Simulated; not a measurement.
# Zn3Pb2: what a guessed cell relaxes into

Aim: relax a trial structure of Zn3Pb2 and see where it ends.

Method: DFT PBE, scalar-relativistic, plane waves, PAW.

## Step 1: The system as given

It takes space group P6/mmm (No. 191, hexagonal). The conventional cell has a = 4.648 Å, b = 4.648 Å, c = 5.695 Å, α = 90.00°, β = 90.00°, γ = 120.00°. Zn (site symmetry mmm) is surrounded by 4 Zn at 2.32 Å and 2 Pb at 2.32 Å. Pb (site symmetry 6/mmm) has 6 Zn at 2.32 Å in its first shell of neighbours. Around Pb (site symmetry 6/mmm) lie 2 Pb at 2.85 Å.

Coordinates:

```cif
data_structure
_symmetry_space_group_name_H-M 'P6/mmm'
_symmetry_Int_Tables_number 191
_cell_length_a 4.6476
_cell_length_b 4.6476
_cell_length_c 5.6954
_cell_angle_alpha 90.000
_cell_angle_beta 90.000
_cell_angle_gamma 120.000
_cell_volume 106.54
loop_
_atom_site_label
_atom_site_type_symbol
_atom_site_symmetry_multiplicity
_atom_site_Wyckoff_symbol
_atom_site_fract_x
_atom_site_fract_y
_atom_site_fract_z
_atom_site_occupancy
Zn1 Zn 3 f 0.50000 0.00000 0.00000 1
Pb1 Pb 1 a 0.00000 0.00000 0.00000 1
Pb2 Pb 1 b 0.00000 0.00000 0.50000 1
```

A structure generator made this guess: random cell by space group and Wyckoff sites (P6/mmm, No. 191). Its size is a rough estimate.

## Step 2: The guess as it stands, on a coarse mesh

The input, input.yaml:

```yaml
crystal:
  lattice:
    - [4.64762245, 0.0, 0.0]
    - [-2.32381123, 4.02495911, 0.0]
    - [0.0, 0.0, 5.69544627]
  atoms:
    - { symbol: Zn, position: [0.5, 0.0, 0.0] }
    - { symbol: Zn, position: [0.0, 0.5, 0.0] }
    - { symbol: Zn, position: [0.5, 0.5, 0.0] }
    - { symbol: Pb, position: [0.0, 0.0, 0.0] }
    - { symbol: Pb, position: [0.0, 0.0, 0.5] }
basis:
  ecutwfc: 420
kpoints:
  mp_grid: { grid: [6, 6, 4] }
hamiltonian:
  xc: pbe
scf:
  occupations: { method: gaussian, width: 0.1 }
  lower_state_search: "off"
output:
  forces: true
  stress: true
  eigenvalues: true
```

The run is started by

```sh
> dft run input.yaml --threads 1 --pin off --max-ram 2560MiB --backend cpu --events-out ev --progress --plain --runs-dir out
```

Log (excerpt; [...] marks lines left out):

```text
Warning: RAYON_NUM_THREADS=1 ignored (pool sized by the plan → 1); use --threads N
[...]
Pseudopotentials: kind: paw
Pseudopotential: Zn, paw, valence charge 12, recommended cutoff 420 eV (normal), Zn.paw
Pseudopotential: Pb, paw, valence charge 14, recommended cutoff 420 eV (normal), Pb.paw
Functional definition: PBE
[...]
Crystal: 5 atoms, lattice volume = 106.542 Å³
Basis set: ecut = 420 eV, 2125 PW (Γ), exchange–correlation on 64×64×80 points (8 copies of the dense FFT grid, shifted against one another)
Bands: 39, of which v1, the nominal top of the filled ones, is band 32 counted from 1 (31 counted from 0)
Symmetry: 24 space group operations
Space group: P6/mmm (ITA 191), of the structure as read, at distance tolerance 4.7e-5 Å
k-points: 21 of 144
[...]
SCF iter   1: F=—  HF=-33761.750965 eV  |F-HF|=—  |Δ(HF+E_count)|=         —  Δρ=3.43e-3  dr2=1.44e-2  ethr=1.77e-3  ⟨swp⟩=11.3  Hψ=4884  notcnv=0
[...]
SCF iter   7: F=-33761.749411 eV  HF=-33761.749411 eV  |F-HF|=1.38e-8  |Δ(HF+E_count)|=   9.34e-8  Δρ=4.50e-6  dr2=2.59e-8  ethr=1.56e-10  ⟨swp⟩=11.2  Hψ=4721  notcnv=0
[...]
SCF converged after 7 iterations
Free energy (F): -33761.749411 eV
[...]
E sigma→0 (E₀):  -33761.742173 eV
Entropy (-TS):   -0.014475 eV (-2.895 meV/atom)
Fermi energy:    11.254724 eV
[...]
--- Forces (eV/Å), atoms counted from 1 ---
  atom   1  Zn     0.00000000    -0.00000000    -0.00000000
  atom   2  Zn     0.00000000     0.00000000     0.00000000
  atom   3  Zn     0.00000000    -0.00000000    -0.00000000
  atom   4  Pb    -0.00000000    -0.00000000     0.00000000
  atom   5  Pb     0.00000000    -0.00000000     0.00000000
[...]
--- Stress (GPa, compression-positive) ---
       52.674151       0.000000      -0.000000
        0.000000      52.674151      -0.000000
       -0.000000      -0.000000      16.557775
  P = ⅓ Tr σ = 40.6354 GPa (406.354 kbar)
--- Band table (eV; the first three rows and the last of 21) ---
[...]
```

It took 3.4 s on 1 thread of INTEL XEON PLATINUM 8581C at 2.10GHz (Emerald Rapids), shared host; peak memory 0.45 GiB.

From the probe: pressure 40.6 GPa, largest force 0.00 eV/Å, gap on this mesh none (metal). A guess like this is first relaxed loosely on the coarse mesh.

## Step 3: Rough relaxation on the coarse mesh

Edit input.yaml of step 2 so:

```diff
@@ -24 +24,6 @@
   eigenvalues: true
+relax:
+  adjacent_minimum: "off"
+  f_tol: 0.04
+  max_steps: 70
+  cell: { stress_tol: 0.4 }
```

The run is started by

```sh
> dft run input.yaml --threads 1 --pin off --max-ram 2560MiB --backend cpu --events-out ev --progress --plain --runs-dir out
```

Log:

```text
Warning: RAYON_NUM_THREADS=1 ignored (pool sized by the plan → 1); use --threads N
Engine: dft, x86_64-unknown-linux-gnu
[... 4 set-up lines as earlier in the session ...]
  parameter kappa = 0.804
  parameter beta = 0.06672455060314922
  exchange = pbe_x(kappa = kappa, mu = beta*pi^2/3)
  correlation = pbe_c(beta = beta)
Crystal: 5 atoms, lattice volume = 106.542 Å³
Basis set: ecut = 420 eV, 2125 PW (Γ), exchange–correlation on 64×64×80 points (8 copies of the dense FFT grid, shifted against one another)
Bands: 39, of which v1, the nominal top of the filled ones, is band 32 counted from 1 (31 counted from 0)
[... 2 set-up lines as earlier in the session ...]
k-points: 21 of 144
Non-local potential: Zn, projectors of the file, l = 0: 2, l = 1: 2, l = 2: 3, l = 3: 1
Non-local potential: Pb, projectors of the file, l = 0: 2, l = 1: 2, l = 2: 2, l = 3: 2
PAW form: soft (Blöchl's): semilocal exchange-correlation on the pseudo side does not see the compensation charge
PAW one-centre angular grid: Zn, 590 points (default); XC on 64 Gauss nodes
PAW one-centre angular grid: Pb, 590 points (default); XC on 64 Gauss nodes
Initial density: superposition of atomic densities (neutral atoms: chi_scale 0, normalization atom), corrected by the library's trained network
Initial wavefunctions: pseudopotential atomic-orbital guess
Functional: x = pbe(κ = 0.804, μ = 0.2195149727645171), c = pbe(β = 0.06672455060314922)
SCF iter   1: F=—  HF=-33761.750868 eV  |F-HF|=—  |Δ(HF+E_count)|=         —  Δρ=3.43e-3  dr2=1.44e-2  ethr=1.77e-3  ⟨swp⟩=11.5  Hψ=4886  notcnv=0
preconditioner: auto → LDOS  [metal: Δε(μ)=0.060 eV  Ē_g=14.541 eV  σ=0.100 eV  W_gap=0.32  n_scr=22 (ndim 8)  ℏωp=28.8 eV  f_vac=0.041  D(μ)=2.66/eV (n_scr^D=20)  β→1.0]
SCF iter   2: F=—  HF=-33761.753173 eV  |F-HF|=—  |Δ(HF+E_count)|=   2.31e-3  Δρ=3.85e-3  dr2=8.75e-3  ethr=2.24e-5  ⟨swp⟩=2.0  Hψ=1740  notcnv=0  defer=15
SCF iter   3: F=—  HF=-33761.750334 eV  |F-HF|=—  |Δ(HF+E_count)|=   2.84e-3  Δρ=1.71e-3  dr2=1.98e-3  ethr=1.37e-5  ⟨swp⟩=2.0  Hψ=1317  notcnv=0  defer=15
SCF iter   4: F=—  HF=-33761.749426 eV  |F-HF|=—  |Δ(HF+E_count)|=   9.09e-4  Δρ=3.41e-4  dr2=1.37e-4  ethr=3.09e-6  ⟨swp⟩=2.0  Hψ=1187  notcnv=0  defer=15
SCF iter   5: F=—  HF=-33761.749395 eV  |F-HF|=—  |Δ(HF+E_count)|=   3.03e-5  Δρ=7.30e-5  dr2=9.53e-6  ethr=2.14e-7  ⟨swp⟩=2.0  Hψ=1239  notcnv=0  defer=15
SCF iter   6: F=—  HF=-33761.749411 eV  |F-HF|=—  |Δ(HF+E_count)|=   1.57e-5  Δρ=1.43e-5  dr2=2.59e-7  ethr=1.49e-8  ⟨swp⟩=2.2  Hψ=1338  notcnv=0  defer=15
SCF iter   7: F=-33761.749411 eV  HF=-33761.749411 eV  |F-HF|=1.37e-8  |Δ(HF+E_count)|=   9.68e-8  Δρ=4.54e-6  dr2=2.61e-8  ethr=1.56e-10  ⟨swp⟩=11.1  Hψ=4655  notcnv=0
SCF 1 converged in 7 iterations: F = -33761.749411 eV  dr2 = 2.61e-8
relax step   1: F+E_penalty+E_count = -33761.74941116 eV  Δ(F+E_penalty+E_count) = +0.000e0 eV  max|allowed force component| = 5.001e-29 eV/Å  Δτ_max = 0.0000 Å  P = +40.635 GPa  Ω = 106.542 Å³  (7 SCF iters, dr2 threshold 1.00e-7 eV, accepted)
Crystal: 5 atoms, lattice volume = 120.551 Å³
Basis set: ecut = 420 eV, 2365 PW (Γ), exchange–correlation on 64×64×80 points (8 copies of the dense FFT grid, shifted against one another)
Initial density: handed on by an earlier stage of this run
Initial wavefunctions: those handed on with the density
iter 1 solved again at ethr=1.54e-4 eV; its pass at ethr=3.10e-3 eV (dr2=9.87e-2 eV) is discarded
SCF iter   1: F=—  HF=-33764.690385 eV  |F-HF|=—  |Δ(HF+E_count)|=         —  Δρ=9.49e-3  dr2=9.95e-2  ethr=1.54e-4  ⟨swp⟩=1.5  Hψ=5491  notcnv=0
preconditioner: auto → LDOS  [metal: Δε(μ)=0.067 eV  Ē_g=13.848 eV  σ=0.100 eV  W_gap=0.33  n_scr=22 (ndim 8)  ℏωp=27.1 eV  f_vac=0.081  D(μ)=2.47/eV (n_scr^D=20)  β→1.0]
SCF iter   2: F=—  HF=-33764.684039 eV  |F-HF|=—  |Δ(HF+E_count)|=   6.35e-3  Δρ=9.50e-3  dr2=5.98e-2  ethr=1.54e-4  ⟨swp⟩=2.8  Hψ=1678  notcnv=0
SCF iter   3: F=—  HF=-33764.663733 eV  |F-HF|=—  |Δ(HF+E_count)|=   2.03e-2  Δρ=4.37e-3  dr2=1.33e-2  ethr=9.35e-5  ⟨swp⟩=2.2  Hψ=1595  notcnv=0  defer=26
SCF iter   4: F=—  HF=-33764.657510 eV  |F-HF|=—  |Δ(HF+E_count)|=   6.22e-3  Δρ=8.04e-4  dr2=5.66e-4  ethr=2.07e-5  ⟨swp⟩=2.0  Hψ=1195  notcnv=0  defer=26
SCF iter   5: F=—  HF=-33764.657305 eV  |F-HF|=—  |Δ(HF+E_count)|=   2.05e-4  Δρ=1.24e-4  dr2=4.46e-5  ethr=8.84e-7  ⟨swp⟩=2.0  Hψ=1232  notcnv=0  defer=26
SCF iter   6: F=—  HF=-33764.657384 eV  |F-HF|=—  |Δ(HF+E_count)|=   7.89e-5  Δρ=4.46e-5  dr2=5.18e-6  ethr=6.96e-8  ⟨swp⟩=2.8  Hψ=1405  notcnv=0  defer=26
SCF iter   7: F=-33764.657384 eV  HF=-33764.657384 eV  |F-HF|=2.75e-8  |Δ(HF+E_count)|=   3.04e-7  Δρ=1.41e-5  dr2=2.12e-7  ethr=7.81e-10  ⟨swp⟩=9.3  Hψ=4945  notcnv=0
SCF 2 converged in 7 iterations: F = -33764.657384 eV  dr2 = 2.12e-7
relax step   2: F+E_penalty+E_count = -33764.65738397 eV  Δ(F+E_penalty+E_count) = -2.908e0 eV  max|allowed force component| = 1.672e-29 eV/Å  Δτ_max = 0.0000 Å  P = +21.847 GPa  Ω = 120.551 Å³  energy of the carried Pulay correction = -7.435e-3 eV  (7 SCF iters, dr2 threshold 5.00e-7 eV, accepted)
Crystal: 5 atoms, lattice volume = 134.930 Å³
Basis set: ecut = 420 eV, 2655 PW (Γ), exchange–correlation on 64×64×80 points (8 copies of the dense FFT grid, shifted against one another)
iter 1 solved again at ethr=9.88e-5 eV; its pass at ethr=3.10e-3 eV (dr2=6.32e-2 eV) is discarded
SCF iter   1: F=—  HF=-33766.287311 eV  |F-HF|=—  |Δ(HF+E_count)|=         —  Δρ=7.52e-3  dr2=6.69e-2  ethr=9.88e-5  ⟨swp⟩=1.7  Hψ=5129  notcnv=0
preconditioner: auto → LDOS  [metal: Δε(μ)=0.046 eV  Ē_g=13.206 eV  σ=0.100 eV  W_gap=0.25  n_scr=22 (ndim 8)  ℏωp=25.6 eV  f_vac=0.114  D(μ)=3.52/eV (n_scr^D=22)  β→1.0]
SCF iter   2: F=—  HF=-33766.287757 eV  |F-HF|=—  |Δ(HF+E_count)|=   4.46e-4  Δρ=8.04e-3  dr2=4.65e-2  ethr=9.88e-5  ⟨swp⟩=2.3  Hψ=1664  notcnv=0
SCF iter   3: F=—  HF=-33766.270901 eV  |F-HF|=—  |Δ(HF+E_count)|=   1.69e-2  Δρ=3.26e-3  dr2=9.78e-3  ethr=7.27e-5  ⟨swp⟩=3.0  Hψ=2033  notcnv=0  defer=13
SCF iter   4: F=—  HF=-33766.267321 eV  |F-HF|=—  |Δ(HF+E_count)|=   3.58e-3  Δρ=7.72e-4  dr2=8.04e-4  ethr=1.53e-5  ⟨swp⟩=2.0  Hψ=1128  notcnv=0  defer=13
SCF iter   5: F=—  HF=-33766.267107 eV  |F-HF|=—  |Δ(HF+E_count)|=   2.15e-4  Δρ=1.43e-4  dr2=3.92e-5  ethr=1.26e-6  ⟨swp⟩=2.0  Hψ=1238  notcnv=0  defer=13
SCF iter   6: F=—  HF=-33766.267130 eV  |F-HF|=—  |Δ(HF+E_count)|=   2.38e-5  Δρ=3.60e-5  dr2=3.35e-6  ethr=6.12e-8  ⟨swp⟩=2.0  Hψ=1235  notcnv=0  defer=13
SCF iter   7: F=-33766.267131 eV  HF=-33766.267131 eV  |F-HF|=2.41e-7  |Δ(HF+E_count)|=   1.02e-6  Δρ=1.58e-5  dr2=3.10e-7  ethr=7.81e-10  ⟨swp⟩=9.7  Hψ=4456  notcnv=0
SCF 3 converged in 7 iterations: F = -33766.267131 eV  dr2 = 3.10e-7
relax step   3: F+E_penalty+E_count = -33766.26713122 eV  Δ(F+E_penalty+E_count) = -1.610e0 eV  max|allowed force component| = 6.732e-30 eV/Å  Δτ_max = 0.0000 Å  P = +11.199 GPa  Ω = 134.930 Å³  energy of the carried Pulay correction = -1.419e-2 eV  (7 SCF iters, dr2 threshold 5.00e-7 eV, accepted)
[... 12 lines left out ...]
relax step   4: F+E_penalty+E_count = -33767.02861032 eV  Δ(F+E_penalty+E_count) = -7.615e-1 eV  max|allowed force component| = 8.120e-29 eV/Å  Δτ_max = 0.0000 Å  P = +3.712 GPa  Ω = 149.474 Å³  energy of the carried Pulay correction = -2.029e-2 eV  (7 SCF iters, dr2 threshold 5.00e-7 eV, accepted)
[... 11 lines left out ...]
relax step   5: F+E_penalty+E_count = -33767.14744206 eV  Δ(F+E_penalty+E_count) = -1.188e-1 eV  max|allowed force component| = 2.019e-29 eV/Å  Δτ_max = 0.0000 Å  P = +0.675 GPa  Ω = 158.132 Å³  energy of the carried Pulay correction = -2.359e-2 eV  (6 SCF iters, dr2 threshold 5.00e-7 eV, accepted)
[... 10 lines left out ...]
relax step   6: F+E_penalty+E_count = -33767.15128217 eV  Δ(F+E_penalty+E_count) = -3.840e-3 eV  max|allowed force component| = 2.945e-29 eV/Å  Δτ_max = 0.0000 Å  P = -0.078 GPa  Ω = 160.344 Å³  energy of the carried Pulay correction = -2.440e-2 eV  (5 SCF iters, dr2 threshold 5.00e-7 eV, accepted)
[... 14 lines left out ...]
relax step   7: F+E_penalty+E_count = -33767.31659121 eV  Δ(F+E_penalty+E_count) = -1.653e-1 eV  max|allowed force component| = 3.016e-29 eV/Å  Δτ_max = 0.0000 Å  P = +1.771 GPa  Ω = 160.344 Å³  stress off target by 2.21e0 GPa  SCF on the basis re-selected at this cell (its energy is not comparable with the rows above)  (9 SCF iters)
[... 13 lines left out ...]
relax step   8: F+E_penalty+E_count = -33767.35958049 eV  Δ(F+E_penalty+E_count) = -4.299e-2 eV  max|allowed force component| = 2.685e-29 eV/Å  Δτ_max = 0.0000 Å  P = +0.675 GPa  Ω = 165.659 Å³  energy of the carried Pulay correction = -1.246e-3 eV  (7 SCF iters, dr2 threshold 5.00e-7 eV, accepted)
[... 11 lines left out ...]
relax step   9: F+E_penalty+E_count = -33767.36696519 eV  Δ(F+E_penalty+E_count) = -7.385e-3 eV  max|allowed force component| = 1.170e-29 eV/Å  Δτ_max = 0.0000 Å  P = +0.038 GPa  Ω = 169.259 Å³  energy of the carried Pulay correction = -2.115e-3 eV  (6 SCF iters, dr2 threshold 5.00e-7 eV, accepted)
iter 1 solved again at ethr=1.83e-7 eV; its pass at ethr=3.10e-3 eV (dr2=1.17e-4 eV) is discarded
SCF iter   1: F=—  HF=-33767.359445 eV  |F-HF|=—  |Δ(HF+E_count)|=         —  Δρ=4.44e-4  dr2=2.00e-5  ethr=1.83e-7  ⟨swp⟩=3.2  Hψ=6509  notcnv=0
preconditioner: auto → LDOS  [metal: Δε(μ)=0.071 eV  Ē_g=12.178 eV  σ=0.100 eV  W_gap=0.38  n_scr=28 (ndim 8)  ℏωp=22.8 eV  f_vac=0.176  D(μ)=2.79/eV (n_scr^D=20)  β→1.0]
SCF iter   2: F=—  HF=-33767.368951 eV  |F-HF|=—  |Δ(HF+E_count)|=   9.51e-3  Δρ=1.05e-4  dr2=1.33e-5  ethr=3.12e-8  ⟨swp⟩=3.0  Hψ=1323  notcnv=0
SCF iter   3: F=—  HF=-33767.368932 eV  |F-HF|=—  |Δ(HF+E_count)|=   1.84e-5  Δρ=9.50e-5  dr2=9.77e-6  ethr=2.08e-8  ⟨swp⟩=2.0  Hψ=1274  notcnv=0
SCF iter   4: F=—  HF=-33767.368942 eV  |F-HF|=—  |Δ(HF+E_count)|=   9.35e-6  Δρ=2.78e-5  dr2=1.28e-6  ethr=1.53e-8  ⟨swp⟩=2.0  Hψ=1152  notcnv=0
SCF iter   5: F=—  HF=-33767.368965 eV  |F-HF|=—  |Δ(HF+E_count)|=   2.31e-5  Δρ=6.19e-6  dr2=1.22e-7  ethr=1.99e-9  ⟨swp⟩=2.0  Hψ=1253  notcnv=0
SCF iter   6: F=—  HF=-33767.368965 eV  |F-HF|=—  |Δ(HF+E_count)|=   1.25e-7  Δρ=1.60e-6  dr2=6.91e-9  ethr=1.90e-10  ⟨swp⟩=2.0  Hψ=1318  notcnv=0
SCF iter   7: F=-33767.368965 eV  HF=-33767.368965 eV  |F-HF|=3.78e-10  |Δ(HF+E_count)|=   1.27e-8  Δρ=5.64e-7  dr2=9.68e-10  ethr=5.00e-12  ⟨swp⟩=5.2  Hψ=3039  notcnv=0
SCF 10 converged in 7 iterations: F = -33767.368965 eV  dr2 = 9.68e-10
relax step  10: F+E_penalty+E_count = -33767.36896479 eV  Δ(F+E_penalty+E_count) = -2.000e-3 eV  max|allowed force component| = 3.034e-29 eV/Å  Δτ_max = 0.0000 Å  P = +0.033 GPa  Ω = 169.259 Å³  stress off target by 5.81e-2 GPa  SCF on the basis re-selected at this cell (its energy is not comparable with the rows above)  (7 SCF iters)
basis re-selected at this cell: Δ(F+E_penalty+E_count) = -2.000e-3 eV, ΔP = -0.005 GPa vs the last step (what re-selecting the basis moved, of the pressure what is left beyond the Pulay correction that the steps carried, after the strain that the cell walked since its last selection, with what the two solves' SCF thresholds leave and, on support functions, any second-order correction that the steps lacked; it is no measure of the basis error at this ecutwfc). This SCF's stress stands 5.81e-2 GPa from its target on what of the cell is left free (relax.cell.stress_tol is 4.00e-1 GPa) and its largest allowed force component is 3.03e-29 eV/Å (relax.f_tol is 4.00e-2 eV/Å): within both
SCF converged after 7 iterations
Free energy (F): -33767.368965 eV
Harris-Foulkes:  -33767.368965 eV  (|F-HF|=3.78e-10)
Internal energy: -33767.355124 eV  (E = F + TS)
E sigma→0 (E₀):  -33767.362044 eV
Entropy (-TS):   -0.013841 eV (-2.768 meV/atom)
Fermi energy:    5.670687 eV
--- Per-component energies (eV) ---
  E_band       = -273.172296
  E_kinetic    = 967.595077
  E_local      = -10023.226489  (includes V_loc(G=0)·N_el)
  E_nonlocal   = 2534.913823
  E_hartree    = 4258.369768
  E_xc         = -849.002283
  E_vxc        = -415.014290  (∫ρ·V_xc dr)
  E_paw        = -26290.967473  (= ΣΔE_a)
  E_vpaw       = -1854.179163  (= ΣTr[D̂ρ^β])
  E_aug_tail   = -0.001034  (compensation charges beyond the density's cutoff)
  E_ewald      = -4365.036512
  E_smearing   = -0.013841  (= −TS)
  E_closure    = 0.000000  (closes the sum)
  Σ components = -33767.368965   (vs F -33767.368965, Δ=0.00e0)
--- Forces (eV/Å), atoms counted from 1 ---
  atom   1  Zn     0.00000000    -0.00000000     0.00000000
  atom   2  Zn     0.00000000     0.00000000     0.00000000
  atom   3  Zn     0.00000000    -0.00000000    -0.00000000
  atom   4  Pb     0.00000000     0.00000000     0.00000000
  atom   5  Pb    -0.00000000     0.00000000     0.00000000
  max |Σ_I F_I| component: 5.86e-29 eV/Å
--- Stress (GPa, compression-positive) ---
        0.020698       0.000000      -0.000000
        0.000000       0.020698      -0.000000
       -0.000000      -0.000000       0.058071
  P = ⅓ Tr σ = 0.0332 GPa (0.332 kbar)
--- Band table (eV; the first three rows and the last of 21) ---
  k-point 0: bands = ["-12.0355", "-11.8062", "-11.8062", "-11.7822", "-11.7822", "-11.6437", "-11.6437", "-11.4767", "-11.4767", "-11.3843", "-5.1654", "-2.3898", "-2.3447", "-2.1728", "-2.1728", "-1.9994", "-1.9123", "-1.9123", "-1.7192", "-1.7192", "-1.6888", "-1.5657", "-1.5657", "-1.5241", "-1.5241", "-1.3386", "-1.2688", "2.2987", "2.5876", "2.8627", "2.8627", "4.6705", "5.3236", "5.3236", "6.9671", "6.9671", "7.6346", "9.3646", "10.2274"]
  k-point 1: bands = ["-11.9464", "-11.7824", "-11.7824", "-11.7813", "-11.7813", "-11.6446", "-11.6446", "-11.5025", "-11.5025", "-11.4720", "-5.0360", "-2.6929", "-2.3826", "-2.1728", "-2.1728", "-1.9998", "-1.9136", "-1.9136", "-1.7190", "-1.7190", "-1.6888", "-1.5657", "-1.5657", "-1.5373", "-1.5238", "-1.5238", "-1.3386", "2.4450", "2.9584", "2.9584", "3.6335", "4.6867", "5.3543", "5.3543", "6.6077", "6.6077", "7.0206", "9.7725", "9.7725"]
  k-point 2: bands = ["-11.7882", "-11.7805", "-11.7805", "-11.7532", "-11.7532", "-11.6454", "-11.6454", "-11.6290", "-11.5337", "-11.5337", "-4.8642", "-3.1119", "-2.3830", "-2.1728", "-2.1728", "-2.0002", "-1.9149", "-1.9149", "-1.7189", "-1.7189", "-1.6888", "-1.6480", "-1.5657", "-1.5657", "-1.5235", "-1.5235", "-1.3386", "2.4910", "3.0648", "3.0648", "4.7031", "5.0019", "5.3864", "5.3864", "6.2832", "6.2832", "7.1077", "8.0253", "9.4491"]
  k-point 20: bands = ["-11.7875", "-11.7797", "-11.7797", "-11.7537", "-11.7537", "-11.6286", "-11.6286", "-11.6160", "-11.5325", "-11.5325", "-4.1403", "-3.0396", "-2.1300", "-2.1300", "-2.0799", "-1.9667", "-1.9667", "-1.8529", "-1.8526", "-1.8526", "-1.7495", "-1.7495", "-1.6840", "-1.6840", "-1.6631", "-1.6026", "-1.4922", "0.1723", "0.1723", "4.6760", "4.6760", "5.9741", "6.5726", "6.5726", "6.8972", "7.3383", "8.9820", "8.9820", "10.5721"]
--- Relaxed structure (8 steps of the walk, 8 accepted, 2 SCFs on fresh bases) ---
  F+E_penalty+E_count = -33767.36896479 eV   max|allowed force component| = 3.034e-29 eV/Å   (the final SCF, on the basis selected at the relaxed cell)
  cell:  # Å, volume = 169.2591 Å³
    - [5.59463483646383, 3.4749637963745308e-9, -1.7622522702866823e-33]
    - [-2.7973174212413214, 4.845095891537594, 2.1006876852509138e-33]
    - [3.085083742491088e-34, 1.5811054180266827e-33, 6.244215735144126]
  atoms:
    - { symbol: Zn, position: [0.5, 5.169878828456423e-26, 2.488228514956628e-34] }
    - { symbol: Zn, position: [-2.7586605472779482e-68, 0.5000000000000001, -4.184583343744163e-35] }
    - { symbol: Zn, position: [0.5, 0.5, -1.7075275138604674e-34] }
    - { symbol: Pb, position: [-2.713264987447879e-35, -7.690838754751113e-35, -2.9588902571718113e-35] }
    - { symbol: Pb, position: [-1.7337377782806846e-34, -6.095849501136735e-35, 0.5] }
```

Run time: 45 s. Hardware: 1 thread of INTEL XEON PLATINUM 8581C at 2.10GHz (Emerald Rapids), shared host; peak memory 0.54 GiB.

Relaxation path:

| step | E - E(step 1) (eV/cell) | largest force component (eV/Å) | pressure (GPa) | volume (Å³) |
| --- | --- | --- | --- | --- |
| 1 | 0.0000 | 0.0000 | 40.64 | 106.54 |
| 2 | -2.9080 | 0.0000 | 21.85 | 120.55 |
| 3 | -4.5177 | 0.0000 | 11.20 | 134.93 |
| 4 | -5.2792 | 0.0000 | 3.71 | 149.47 |
| 5 | -5.3980 | 0.0000 | 0.68 | 158.13 |
| 6 | -5.4019 | 0.0000 | -0.08 | 160.34 |
| 7 | -5.5672 | 0.0000 | 1.77 | 160.34 |
| 8 | -5.6102 | 0.0000 | 0.67 | 165.66 |
| 9 | -5.6176 | 0.0000 | 0.04 | 169.26 |
| 10 | -5.6196 | 0.0000 | 0.03 | 169.26 |

Step 1 is the start. Steps 7, 10 each repeat the geometry before them on a plane-wave basis chosen anew, so the energy can jump there without any move.

|  | before | after | change |
| --- | --- | --- | --- |
| a (Å) | 4.648 | 5.595 | +20.4 % |
| b (Å) | 4.648 | 5.595 | +20.4 % |
| c (Å) | 5.695 | 6.244 | +9.6 % |
| volume (Å³/atom) | 21.31 | 33.85 | +58.9 % |
| shortest distance (Å) | 2.324 | 2.797 | +20.4 % |
| space group (0.01 Å) | P6/mmm | P6/mmm | same |

Forces and stress were held to the start's 24 operations: a distortion of lower symmetry was not tested.

[end of part 1 of 2]
